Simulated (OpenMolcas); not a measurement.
# A workflow on F

Wanted: a series of 9 runs (ROHF/cc-pVDZ, CASSCF(7,4)/cc-pVDZ, CASPT2(7,4)/cc-pVDZ, CASPT2[IPEA 0](7,4)/cc-pVDZ, SC-NEVPT2(7,4)/cc-pVDZ, PC-NEVPT2(7,4)/cc-pVDZ, MC-PDFT[tPBE](7,4)/cc-pVDZ, MC-PDFT[ftPBE](7,4)/cc-pVDZ, and more) of F. 

The calculation is run with OpenMolcas 26.06.

88 further runs of the same task are left out: 88 set aside as unsound or not needed.

## 1. A single-point energy at ROHF/cc-pVDZ (run 1)

File step1.inp:

```
&GATEWAY
  BasLib=$CurrDir
  Coord
  1
  angstrom
  F        0.000000       0.000000       0.000000
  Basis=cc-pVDZ
  Group=NoSym

&SEWARD

&SCF
  UHF
  Spin=2
  PrOrbitals=1 2

&RASSCF
  FileOrb=$Project.UnaOrb
  Spin=2
  Nactel=1 0 0
  Inactive=4
  Ras2=1
  OutOrbitals=Canonical
  OrbListing=Few
```

The basis set cc-pVDZ is read from a file made from the Basis Set Exchange's data (not shown).

On the command line:

```console
$ export MOLCAS_MEM=1860
$ pymolcas step1.inp > step1.log
```

What it wrote:

```text
--- Start Module: gateway ---
[...]
--- Stop Module: gateway /rc=_RC_ALL_IS_WELL_ ---
[...]
      Basis functions           14
[...]
--- Start Module: scf ---
[...]
       Convergence after   9 Iterations
[...]
::    Total SCF energy                                -99.3752403031
[...]
      Total spin, S                                     0.5010024338
[...]
--- Stop Module: scf /rc=_RC_ALL_IS_WELL_ ---
--- Start Module: rasscf ---
[...]
      Number of active orbitals                  1
[...]
      Spin quantum number                      0.5
[...]
      Active orbitals                            1
[...]
      Number of CSFs                             1
[...]
      Number of root(s) required                 1
[...]
      Convergence after  5 iterations
[...]
      printout of CI-coefficients larger than  0.05 for root  1
      energy=     -99.371862
      conf/sym  1     Coeff  Weight
             1  u   1.00000 1.00000
      Natural orbitals and occupation numbers for root  1
      sym 1:   1.000000
      ************************************************************************************************************************
      *                                                    Final results                                                     *
[...]
::    RASSCF root number  1 Total energy:    -99.37186194
[...]
      Total electronic charge=    9.000000
      Total            charge=    0.000000
[...]
      Dipole Moment (debye):
      Origin of the operator (angstrom)=    0.0000    0.0000    0.0000
                   X=  1.7344E-16               Y= -4.2444E-17               Z=  1.4845E-16           Total=  2.3221E-16
      Quadrupole Moment (debye*angstrom):
[...]
--- Stop Module: rasscf /rc=_RC_ALL_IS_WELL_ ---
[...]
```

It took 3.9 s on 1 thread of AMD EPYC 7R43 (Zen 3), shared host; peak memory 0.37 GiB.

## 2. The F atom: a single-point energy at CASSCF(7,4)/cc-pVDZ (run 2)

File step2.input:

```
&GATEWAY
  BasLib=$CurrDir
  Coord
  1
  angstrom
  F        0.000000       0.000000       0.000000
  Basis=cc-pVDZ
  Group=NoSym

&SEWARD

&RASSCF
  FileOrb=$CurrDir/step1.RasOrb
  Spin=2
  Nactel=7 0 0
  Inactive=1
  Ras2=4
  OrbListing=Few
```

The basis set cc-pVDZ is read from a file made from the Basis Set Exchange's data (not shown).

Run the same way, it converges to -99.37186 Eh (log not shown).

## 3. The F atom: a single-point energy at CASPT2(7,4)/cc-pVDZ (run 3)

File step3.input:

```
* F CASPT2

&GATEWAY
 BasLib = $CurrDir
 Coord
 1
 angstrom
 F        0.000000       0.000000       0.000000
 Basis = cc-pVDZ
 Group = NoSym

&SEWARD

&RASSCF
 FileOrb = $CurrDir/step2.RasOrb
 Spin = 2
 Nactel = 7 0 0
 Inactive = 1
 Ras2 = 4
 OrbListing = Few

&CASPT2
 IPEA = 0.25
 Imaginary = 0.1
 Frozen = 1
```

The basis set cc-pVDZ is read from a file made from the Basis Set Exchange's data (not shown).

Run the same way, it converges to -99.51827 Eh (log not shown).

Runs 4 to 8 aren't shown in full; the table further down has their settings and results.

## 4. The F atom: the energy at MRCI(7,4)/cc-pVDZ (run 9)

File step9.input:

```
* F MRCI
&GATEWAY
BasLib = $CurrDir
Coord
1
angstrom
F        0.000000       0.000000       0.000000
Basis = cc-pVDZ
Group = NoSym
&SEWARD
&RASSCF
FileOrb = $CurrDir/step2.RasOrb
Spin = 2
Nactel = 7 0 0
Inactive = 1
Ras2 = 4
OrbListing = Few
&MOTRA
LumOrb
Frozen = 1
&GUGA
Electrons = 7
Spin = 2
Inactive = 0
Active = 4
CIAll = 1
&MRCI
SDCI
```

The basis set cc-pVDZ is read from a file made from the Basis Set Exchange's data (not shown).

Run the same way, it converges to -99.52370 Eh (log not shown).

## 5. All runs side by side

```
run                        level   active rule  inactive  energy (Eh)  dipole moment (D) of the reference  wall time
  1                 ROHF/cc-pVDZ             –         –   -99.371862                                0.00      3.9 s
  2          CASSCF(7,4)/cc-pVDZ  full valence         1   -99.371862                                0.00      2.9 s
  3          CASPT2(7,4)/cc-pVDZ  full valence         1   -99.518267                                0.00        3 s
  4  CASPT2[IPEA 0](7,4)/cc-pVDZ  full valence         1   -99.520017                                0.00        3 s
  5       SC-NEVPT2(7,4)/cc-pVDZ  full valence         1   -99.499851                                0.00        3 s
  6       PC-NEVPT2(7,4)/cc-pVDZ  full valence         1   -99.500125                                0.00        3 s
  7   MC-PDFT[tPBE](7,4)/cc-pVDZ  full valence         1   -99.615401                                0.00      3.3 s
  8  MC-PDFT[ftPBE](7,4)/cc-pVDZ  full valence         1   -99.646141                                0.00      3.6 s
  9            MRCI(7,4)/cc-pVDZ  full valence         1   -99.523704                                0.00      3.3 s
```

## 6. Summary of results

```
                                     quantity         value
                  F atom, run 9: total energy  -99.52370 Eh
F atom, run 9: dipole moment (CASSCF density)        0.00 D
```

What this shows: Below the ROHF energy at the same shape and in the same basis (cc-pVDZ): CASSCF(7,4) +0.0 mEh; CASPT2(7,4) -146.4 mEh; CASPT2[IPEA 0](7,4) -148.2 mEh; SC-NEVPT2(7,4) -128.0 mEh; PC-NEVPT2(7,4) -128.3 mEh; MRCI(7,4) -151.8 mEh. Active-space methods hold only the correlation inside their space unless a perturbation or CI step follows. All runs together took 29 s, the longest 3.9 s.
